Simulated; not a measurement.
Born–Oppenheimer molecular dynamics of a periodic cell of 19 atoms, K7Pt4S8 (host K2PtS2, host structure Immm, one K atom removed), cell charge -1. It starts from an unrelaxed structure (largest force component 0.35 eV/Å).

Computed with an electronic-structure code, DFT PBE, scalar-relativistic, plane waves, PAW. Settings: cutoff 420 eV, k mesh 2x2x1, fermi-dirac smearing 0.05 eV, no spin polarisation.

- ensemble: NVE (velocity Verlet)
- time step: 2 fs
- steps asked: 310
- starting velocities drawn for: 1400 K
- seed: 662694

Frames 4 fs apart, positions in Å, forces in eV/Å.

Velocities at 420.0 fs (Å/ps):

```
K 3.06 -1.98 -5.06
K 2.12 -2.51 -3.88
Pt 0.93 -0.40 0.12
S -5.80 8.44 7.33
S -0.42 4.74 -7.19
K 0.84 4.71 -0.08
Pt -1.65 0.46 1.70
S 7.11 -0.23 1.55
S -1.79 1.20 -0.18
K -3.90 -2.89 1.14
K 3.84 -3.08 -1.82
Pt 1.59 -2.52 -0.21
S -6.56 7.00 1.38
S 2.44 4.70 -0.37
K 3.28 2.83 -3.47
K -5.34 3.52 3.02
Pt -0.87 -0.64 -0.88
S -2.33 -5.74 7.27
S 2.65 -1.99 -1.85
```

```xyz
19
Lattice="7.2373 0.0000 0.0000 0.0000 7.0982 0.0000 0.0000 0.0000 9.4121" Properties=species:S:1:pos:R:3:forces:R:3 time_fs=420.0 energy_less_start_eV=1.772 T=639
K -0.021 3.714 2.058 0.10 -0.72 -1.06
K 1.885 -0.096 2.879 -0.13 0.28 -0.23
Pt 0.041 -0.109 -0.037 -2.03 -0.54 -0.21
S 0.012 2.139 5.173 0.40 -0.41 -0.85
S 1.739 1.321 -0.055 1.23 1.63 0.19
K 3.815 3.880 1.876 -0.23 -0.34 -0.28
Pt 3.656 -0.080 0.035 -1.22 -1.46 -0.46
S 3.613 2.095 4.527 -0.76 -0.85 0.51
S 5.342 1.410 0.025 1.16 0.75 0.03
K 2.026 -0.083 6.247 -0.58 0.30 0.57
K 3.415 3.672 7.363 0.18 -0.32 0.84
Pt 1.864 3.630 4.766 -1.69 0.34 -0.45
S 1.735 5.439 -0.073 1.00 -0.22 0.16
S 3.664 5.150 4.675 0.01 -0.03 -0.41
K 5.373 0.105 6.576 0.25 0.05 -0.29
K -0.224 3.941 7.456 0.47 -0.40 0.25
Pt 5.358 3.517 4.760 1.35 0.81 -0.26
S 5.434 5.388 -0.159 -0.39 0.91 0.42
S -0.194 5.168 4.407 0.89 0.23 1.54
19
Lattice="7.2373 0.0000 0.0000 0.0000 7.0982 0.0000 0.0000 0.0000 9.4121" Properties=species:S:1:pos:R:3:forces:R:3 time_fs=424.0 energy_less_start_eV=1.848 T=607
K -0.009 3.705 2.036 0.07 -0.69 -0.96
K 1.893 -0.105 2.863 -0.12 0.31 -0.18
Pt 0.044 -0.111 -0.036 -2.31 -0.10 -0.20
S -0.010 2.171 5.200 0.67 -0.70 -0.87
S 1.740 1.344 -0.083 1.10 1.35 0.20
K 3.818 3.898 1.875 -0.27 -0.39 -0.22
Pt 3.649 -0.079 0.042 -1.15 -1.38 -0.50
S 3.639 2.092 4.534 -1.12 -0.98 0.48
S 5.338 1.417 0.024 1.13 0.65 0.02
K 2.009 -0.094 6.253 -0.54 0.32 0.53
K 3.431 3.660 7.358 0.12 -0.28 0.85
Pt 1.870 3.620 4.764 -1.61 0.44 -0.44
S 1.711 5.466 -0.067 1.38 -0.57 0.12
S 3.674 5.169 4.672 -0.12 -0.19 -0.42
K 5.386 0.116 6.561 0.20 0.02 -0.24
K -0.244 3.955 7.469 0.52 -0.39 0.24
Pt 5.355 3.514 4.757 1.53 1.18 -0.25
S 5.423 5.367 -0.129 -0.34 1.16 0.37
S -0.181 5.161 4.404 0.87 0.24 1.47
19
Lattice="7.2373 0.0000 0.0000 0.0000 7.0982 0.0000 0.0000 0.0000 9.4121" Properties=species:S:1:pos:R:3:forces:R:3 time_fs=428.0 energy_less_start_eV=1.895 T=587
K 0.004 3.693 2.010 0.05 -0.65 -0.82
K 1.901 -0.113 2.846 -0.12 0.34 -0.14
Pt 0.045 -0.113 -0.036 -2.48 0.40 -0.19
S -0.029 2.201 5.223 0.92 -0.96 -0.87
S 1.746 1.373 -0.111 0.88 0.97 0.22
K 3.820 3.914 1.874 -0.32 -0.45 -0.14
Pt 3.641 -0.079 0.048 -1.01 -1.20 -0.54
S 3.660 2.085 4.544 -1.38 -1.03 0.43
S 5.339 1.427 0.024 1.03 0.49 0.00
K 1.990 -0.104 6.260 -0.50 0.33 0.49
K 3.447 3.646 7.355 0.06 -0.25 0.84
Pt 1.874 3.610 4.763 -1.53 0.53 -0.41
S 1.694 5.491 -0.061 1.71 -0.88 0.08
S 3.683 5.186 4.668 -0.23 -0.33 -0.40
K 5.401 0.128 6.546 0.16 -0.01 -0.19
K -0.263 3.966 7.482 0.56 -0.37 0.23
Pt 5.353 3.513 4.753 1.63 1.49 -0.25
S 5.412 5.352 -0.097 -0.25 1.37 0.30
S -0.165 5.155 4.407 0.82 0.21 1.35
19
Lattice="7.2373 0.0000 0.0000 0.0000 7.0982 0.0000 0.0000 0.0000 9.4121" Properties=species:S:1:pos:R:3:forces:R:3 time_fs=432.0 energy_less_start_eV=1.901 T=584
K 0.017 3.678 1.981 0.03 -0.59 -0.66
K 1.908 -0.120 2.829 -0.12 0.36 -0.08
Pt 0.044 -0.114 -0.036 -2.53 0.85 -0.18
S -0.043 2.225 5.242 1.13 -1.17 -0.85
S 1.757 1.407 -0.137 0.63 0.55 0.25
K 3.821 3.929 1.871 -0.37 -0.51 -0.05
Pt 3.633 -0.080 0.054 -0.81 -0.95 -0.58
S 3.675 2.072 4.556 -1.51 -0.98 0.40
S 5.345 1.439 0.023 0.88 0.29 -0.01
K 1.969 -0.112 6.270 -0.44 0.34 0.45
K 3.463 3.631 7.356 0.02 -0.21 0.81
Pt 1.877 3.601 4.761 -1.45 0.59 -0.38
S 1.685 5.511 -0.054 1.93 -1.11 0.04
S 3.691 5.202 4.661 -0.32 -0.46 -0.38
K 5.416 0.139 6.530 0.10 -0.04 -0.15
K -0.279 3.977 7.497 0.59 -0.35 0.22
Pt 5.353 3.513 4.749 1.64 1.70 -0.26
S 5.399 5.343 -0.063 -0.12 1.54 0.21
S -0.144 5.149 4.417 0.76 0.15 1.21
19
Lattice="7.2373 0.0000 0.0000 0.0000 7.0982 0.0000 0.0000 0.0000 9.4121" Properties=species:S:1:pos:R:3:forces:R:3 time_fs=436.0 energy_less_start_eV=1.859 T=602
K 0.030 3.661 1.949 0.00 -0.53 -0.50
K 1.915 -0.126 2.812 -0.13 0.38 -0.03
Pt 0.041 -0.115 -0.036 -2.44 1.18 -0.18
S -0.052 2.244 5.257 1.26 -1.32 -0.83
S 1.771 1.443 -0.162 0.38 0.13 0.30
K 3.820 3.942 1.869 -0.42 -0.59 0.05
Pt 3.623 -0.081 0.059 -0.58 -0.64 -0.62
S 3.682 2.055 4.569 -1.49 -0.82 0.36
S 5.355 1.452 0.022 0.71 0.09 -0.03
K 1.946 -0.119 6.281 -0.38 0.33 0.40
K 3.480 3.615 7.361 -0.02 -0.18 0.75
Pt 1.879 3.592 4.760 -1.37 0.64 -0.33
S 1.686 5.526 -0.047 1.96 -1.20 0.01
S 3.698 5.216 4.653 -0.39 -0.57 -0.34
K 5.431 0.150 6.513 0.05 -0.07 -0.11
K -0.293 3.986 7.512 0.59 -0.33 0.22
Pt 5.354 3.514 4.745 1.57 1.78 -0.26
S 5.385 5.342 -0.029 0.03 1.65 0.10
S -0.119 5.145 4.432 0.66 0.07 1.04
19
Lattice="7.2373 0.0000 0.0000 0.0000 7.0982 0.0000 0.0000 0.0000 9.4121" Properties=species:S:1:pos:R:3:forces:R:3 time_fs=440.0 energy_less_start_eV=1.772 T=639
K 0.043 3.642 1.915 -0.02 -0.47 -0.33
K 1.921 -0.130 2.794 -0.14 0.39 0.04
Pt 0.036 -0.115 -0.036 -2.22 1.33 -0.18
S -0.055 2.257 5.267 1.30 -1.39 -0.82
S 1.786 1.480 -0.186 0.14 -0.25 0.34
K 3.817 3.953 1.867 -0.46 -0.67 0.14
Pt 3.613 -0.083 0.064 -0.32 -0.31 -0.65
S 3.682 2.033 4.585 -1.35 -0.56 0.32
S 5.368 1.466 0.022 0.52 -0.11 -0.04
K 1.922 -0.125 6.294 -0.31 0.32 0.36
K 3.496 3.598 7.368 -0.04 -0.14 0.69
Pt 1.881 3.584 4.757 -1.28 0.68 -0.28
S 1.696 5.535 -0.040 1.80 -1.16 -0.02
S 3.702 5.228 4.643 -0.42 -0.67 -0.29
K 5.447 0.161 6.496 0.00 -0.10 -0.07
K -0.304 3.993 7.528 0.59 -0.32 0.20
Pt 5.356 3.517 4.740 1.44 1.73 -0.25
S 5.372 5.349 0.006 0.21 1.70 -0.02
S -0.092 5.141 4.453 0.54 -0.01 0.87
19
Lattice="7.2373 0.0000 0.0000 0.0000 7.0982 0.0000 0.0000 0.0000 9.4121" Properties=species:S:1:pos:R:3:forces:R:3 time_fs=444.0 energy_less_start_eV=1.657 T=689
K 0.056 3.621 1.880 -0.04 -0.40 -0.18
K 1.927 -0.132 2.776 -0.15 0.41 0.10
Pt 0.030 -0.114 -0.037 -1.88 1.32 -0.17
S -0.052 2.263 5.274 1.25 -1.37 -0.80
S 1.803 1.516 -0.208 -0.06 -0.57 0.39
K 3.813 3.960 1.865 -0.49 -0.74 0.21
Pt 3.603 -0.086 0.069 -0.04 0.04 -0.69
S 3.675 2.010 4.602 -1.10 -0.24 0.28
S 5.384 1.479 0.021 0.34 -0.28 -0.05
K 1.897 -0.130 6.309 -0.22 0.31 0.32
K 3.513 3.581 7.378 -0.06 -0.11 0.61
Pt 1.881 3.577 4.755 -1.18 0.70 -0.21
S 1.714 5.539 -0.033 1.45 -1.02 -0.06
S 3.705 5.235 4.632 -0.43 -0.76 -0.24
K 5.463 0.172 6.479 -0.06 -0.14 -0.05
K -0.314 4.000 7.545 0.58 -0.31 0.18
Pt 5.359 3.521 4.735 1.31 1.56 -0.21
S 5.359 5.364 0.040 0.39 1.69 -0.14
S -0.061 5.136 4.478 0.39 -0.09 0.70
19
Lattice="7.2373 0.0000 0.0000 0.0000 7.0982 0.0000 0.0000 0.0000 9.4121" Properties=species:S:1:pos:R:3:forces:R:3 time_fs=448.0 energy_less_start_eV=1.538 T=740
K 0.069 3.599 1.844 -0.06 -0.34 -0.05
K 1.932 -0.133 2.759 -0.17 0.41 0.17
Pt 0.022 -0.112 -0.037 -1.47 1.20 -0.15
S -0.043 2.263 5.277 1.10 -1.28 -0.79
S 1.819 1.549 -0.228 -0.22 -0.82 0.43
K 3.806 3.965 1.864 -0.49 -0.80 0.27
Pt 3.593 -0.088 0.072 0.24 0.39 -0.72
S 3.664 1.984 4.620 -0.81 0.09 0.22
S 5.402 1.491 0.019 0.18 -0.40 -0.05
K 1.871 -0.133 6.325 -0.14 0.29 0.29
K 3.529 3.563 7.390 -0.08 -0.08 0.52
Pt 1.879 3.570 4.752 -1.05 0.70 -0.14
S 1.740 5.538 -0.026 0.97 -0.82 -0.10
S 3.705 5.240 4.619 -0.43 -0.83 -0.18
K 5.478 0.182 6.461 -0.11 -0.17 -0.03
K -0.320 4.005 7.563 0.56 -0.31 0.15
Pt 5.363 3.526 4.731 1.20 1.31 -0.14
S 5.348 5.387 0.074 0.56 1.60 -0.24
S -0.029 5.132 4.506 0.21 -0.15 0.53
19
Lattice="7.2373 0.0000 0.0000 0.0000 7.0982 0.0000 0.0000 0.0000 9.4121" Properties=species:S:1:pos:R:3:forces:R:3 time_fs=452.0 energy_less_start_eV=1.440 T=782
K 0.082 3.575 1.808 -0.08 -0.28 0.07
K 1.936 -0.132 2.743 -0.19 0.42 0.24
Pt 0.012 -0.109 -0.038 -1.04 1.02 -0.13
S -0.028 2.256 5.276 0.87 -1.13 -0.79
S 1.834 1.579 -0.246 -0.35 -1.01 0.47
K 3.798 3.967 1.864 -0.47 -0.85 0.29
Pt 3.583 -0.090 0.075 0.53 0.76 -0.74
S 3.648 1.960 4.639 -0.50 0.40 0.15
S 5.421 1.501 0.018 0.02 -0.48 -0.06
K 1.844 -0.135 6.341 -0.05 0.27 0.26
K 3.544 3.546 7.404 -0.08 -0.04 0.43
Pt 1.878 3.563 4.749 -0.91 0.69 -0.07
S 1.770 5.533 -0.020 0.42 -0.63 -0.14
S 3.704 5.240 4.606 -0.40 -0.88 -0.11
K 5.493 0.191 6.443 -0.16 -0.20 -0.01
K -0.325 4.009 7.581 0.54 -0.32 0.11
Pt 5.369 3.533 4.726 1.13 1.02 -0.05
S 5.340 5.418 0.107 0.72 1.42 -0.30
S 0.004 5.126 4.537 0.00 -0.19 0.37
19
Lattice="7.2373 0.0000 0.0000 0.0000 7.0982 0.0000 0.0000 0.0000 9.4121" Properties=species:S:1:pos:R:3:forces:R:3 time_fs=456.0 energy_less_start_eV=1.380 T=807
K 0.094 3.550 1.772 -0.09 -0.23 0.17
K 1.940 -0.130 2.728 -0.21 0.42 0.31
Pt 0.002 -0.105 -0.038 -0.63 0.84 -0.09
S -0.010 2.244 5.272 0.59 -0.96 -0.78
S 1.847 1.603 -0.262 -0.46 -1.15 0.50
K 3.788 3.966 1.865 -0.42 -0.87 0.29
Pt 3.574 -0.091 0.078 0.80 1.12 -0.76
S 3.630 1.937 4.660 -0.20 0.65 0.08
S 5.439 1.509 0.016 -0.14 -0.51 -0.06
K 1.817 -0.136 6.359 0.05 0.26 0.24
K 3.560 3.527 7.420 -0.08 -0.01 0.34
Pt 1.875 3.557 4.747 -0.73 0.67 0.01
S 1.802 5.524 -0.015 -0.13 -0.47 -0.18
S 3.700 5.236 4.592 -0.36 -0.90 -0.04
K 5.507 0.200 6.426 -0.22 -0.23 0.00
K -0.328 4.011 7.600 0.52 -0.33 0.06
Pt 5.375 3.540 4.721 1.10 0.72 0.06
S 5.336 5.456 0.139 0.83 1.16 -0.33
S 0.037 5.120 4.569 -0.23 -0.19 0.21
19
Lattice="7.2373 0.0000 0.0000 0.0000 7.0982 0.0000 0.0000 0.0000 9.4121" Properties=species:S:1:pos:R:3:forces:R:3 time_fs=460.0 energy_less_start_eV=1.367 T=813
K 0.106 3.524 1.737 -0.11 -0.17 0.26
K 1.943 -0.126 2.713 -0.23 0.41 0.38
Pt -0.008 -0.100 -0.039 -0.25 0.69 -0.06
S 0.012 2.227 5.263 0.29 -0.76 -0.77
S 1.858 1.622 -0.275 -0.54 -1.23 0.52
K 3.776 3.961 1.868 -0.34 -0.87 0.25
Pt 3.565 -0.091 0.080 1.05 1.47 -0.78
S 3.611 1.918 4.680 0.07 0.84 0.00
S 5.457 1.514 0.014 -0.30 -0.49 -0.07
K 1.791 -0.136 6.378 0.15 0.24 0.22
K 3.575 3.509 7.438 -0.08 0.02 0.25
Pt 1.872 3.551 4.744 -0.52 0.64 0.08
S 1.833 5.514 -0.010 -0.63 -0.37 -0.22
S 3.695 5.228 4.578 -0.31 -0.89 0.03
K 5.521 0.207 6.408 -0.27 -0.26 0.00
K -0.328 4.013 7.619 0.49 -0.34 0.00
Pt 5.382 3.547 4.716 1.08 0.44 0.18
S 5.336 5.499 0.168 0.90 0.80 -0.33
S 0.069 5.113 4.603 -0.48 -0.16 0.07
19
Lattice="7.2373 0.0000 0.0000 0.0000 7.0982 0.0000 0.0000 0.0000 9.4121" Properties=species:S:1:pos:R:3:forces:R:3 time_fs=464.0 energy_less_start_eV=1.399 T=800
K 0.117 3.498 1.703 -0.13 -0.12 0.34
K 1.945 -0.120 2.700 -0.24 0.40 0.44
Pt -0.019 -0.095 -0.040 0.12 0.60 -0.03
S 0.035 2.207 5.251 -0.01 -0.57 -0.75
S 1.866 1.635 -0.286 -0.61 -1.26 0.53
K 3.763 3.952 1.871 -0.24 -0.85 0.19
Pt 3.557 -0.091 0.082 1.26 1.77 -0.79
S 3.593 1.902 4.700 0.31 0.95 -0.09
S 5.474 1.518 0.012 -0.45 -0.42 -0.08
K 1.764 -0.135 6.398 0.24 0.23 0.21
K 3.589 3.491 7.456 -0.07 0.06 0.17
Pt 1.869 3.547 4.741 -0.29 0.59 0.14
S 1.862 5.502 -0.006 -1.04 -0.31 -0.26
S 3.688 5.215 4.564 -0.24 -0.84 0.10
K 5.533 0.214 6.390 -0.32 -0.29 0.01
K -0.327 4.013 7.638 0.47 -0.36 -0.06
Pt 5.389 3.555 4.711 1.08 0.17 0.28
S 5.340 5.546 0.197 0.90 0.36 -0.29
S 0.099 5.105 4.636 -0.74 -0.09 -0.07
```

Of the whole run (620 fs, mean temperature of the second half 738 K): The conserved energy stayed within 0.19 meV per atom of its start (net change 0.1 meV per atom), so the integration is sound. The temperature averaged 0.53 of the 1400 K drawn at the start: a run that starts near a minimum puts about half its kinetic energy into the potential. A run of 0.62 ps of so small a system gives no equilibrium averages. Limits of this set-up: coarse k mesh, charged cell in a uniform background, uncorrected.

Time of the run: 20 min on 2 threads of Arm Neoverse V1 (shared host), peak memory 1.1 GiB.
